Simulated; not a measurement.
# CH3 (methyl radical) at UCAM-B3LYP/cc-pVTZ

Aim: the electronic atomisation energy of CH3 (methyl radical) at UCAM-B3LYP/cc-pVTZ, from 3 runs. 

Program for the calculation: unnamed code.

34 further runs of the same task are left out: 34 set aside as unsound or not needed.

## Step 1: Starting point

CH3 has 4 atoms, charge 0, and is taken as a doublet. SMILES: `[CH3]`. The coordinates come from a PBE0-D4/def2-TZVP relaxation.

Bond lengths: C1–H2 1.080 Å, C1–H3 1.080 Å, C1–H4 1.080 Å. Angles: H2–C1–H3 120.0°, H2–C1–H4 120.0°, H3–C1–H4 120.0°.

## Step 2: The energy at UCAM-B3LYP/cc-pVTZ

The input, run.yaml:

```yaml
basis:
  gaussian: {orbitals: cc-pVTZ}
crystal:
  periodic: [false, false, false]
  atoms:
    - symbol: C
      position_ang: [-0.000000, -0.000000, 0.000000]
    - symbol: H
      position_ang: [0.091200, 0.901900, 0.587200]
    - symbol: H
      position_ang: [-0.883200, -0.167600, -0.598700]
    - symbol: H
      position_ang: [0.792000, -0.734300, 0.011400]
hamiltonian: {xc: {name: CAM-B3LYP}}
accuracy: high
output: {orbitals: {seedname: orbitals}}
magnetization: {spin_polarized: true, initial_magnetization: 1}
```

The run is started by

```
dft run run.yaml --threads 1 --pin off --max-ram 3480MiB --events-out events.jsonl --progress --plain --runs-dir runs
```

Output:

```text
Warning: RAYON_NUM_THREADS=1 ignored (pool sized by the plan → 1); use --threads N
Functional definition: CAM-B3LYP
  name "CAM-B3LYP"
  parameter alpha = 0.19
  parameter beta = 0.46
  parameter omega = 0.33/bohr
  parameter ac = 0.81
  exchange = (1 - alpha - beta)*b88_x + beta*b88_x_sr(omega) + alpha*exact_x + beta*exact_x_lr(omega)
  correlation = (1 - ac)*vwn5_c + ac*lyp_c
1187 factors; integrals over basis functions are off by at most 2.5e-9 eV
216 factors; integrals over basis functions are off by at most 2.0e-9 eV
mean field evaluation 1: about -1082.0306 eV, gradient 2.0e1 eV
mean field evaluation 2: about -1082.7755 eV, gradient 1.4e1 eV
mean field evaluation 4: about -1083.7510 eV, gradient 4.9e-1 eV
mean field evaluation 8: about -1083.7521 eV, gradient 3.3e-3 eV
mean field evaluation 16: about -1083.7521 eV, gradient 1.7e-7 eV
mean field -1083.75205337 eV, -39.8271533676 hartree, gradient 2.7e-8 eV, S^2 0.753640; 0 other end points of the search recorded, 0 dependent functions left out
reference -1083.75206762 eV, -39.8271538913 hartree; 5, 4 occupied and 67, 68 virtual orbitals, 1187 factors
Total energy: -1083.75206762 eV, -39.8271538913 hartree
```

It took 2 s on 1 thread of Arm Neoverse V2, shared host; peak memory 0.16 GiB.

## Step 3: The C atom, same level

The input, molecule.yaml:

```yaml
crystal:
  periodic: [false, false, false]
  atoms:
    - {symbol: C, position_ang: [0.000000, 0.000000, 0.000000]}
basis:
  gaussian: {orbitals: cc-pVTZ}
magnetization: {spin_polarized: true, initial_magnetization: 2}
hamiltonian: {xc: {name: CAM-B3LYP}}
accuracy: high
```

Run the same way, it converges to -37.83611 Eh (log not shown).

## Step 4: The H atom at the same level

The input, run.yaml:

```yaml
crystal:
  periodic: [false, false, false]
  atoms:
    - {symbol: H, position_ang: [0.000000, 0.000000, 0.000000]}
basis:
  gaussian:
    orbitals: cc-pVTZ
magnetization:
  spin_polarized: true
  initial_magnetization: 1
hamiltonian:
  xc: {name: CAM-B3LYP}
accuracy: high
```

Run the same way, it converges to -0.49881 Eh (log not shown).

## Step 5: Outcome

At UCAM-B3LYP/cc-pVTZ:

| quantity | value |
| --- | --- |
| molecule: total energy | -39.82715 Eh |
| molecule: HOMO energy (highest over α and β) | -8.14 eV |
| molecule: LUMO energy (lowest over α and β) | -0.45 eV |
| molecule: ⟨S²⟩ | 0.754 |
| C atom: total energy | -37.83611 Eh |
| C atom: ⟨S²⟩ | 2.003 |
| H atom: total energy | -0.49881 Eh |
| H atom: ⟨S²⟩ | 0.750 |
| electronic atomisation energy | 13.459 eV |

Taking the molecule apart into free atoms costs 13.46 eV (310 kcal/mol), before zero-point energy and without spin-orbit coupling.
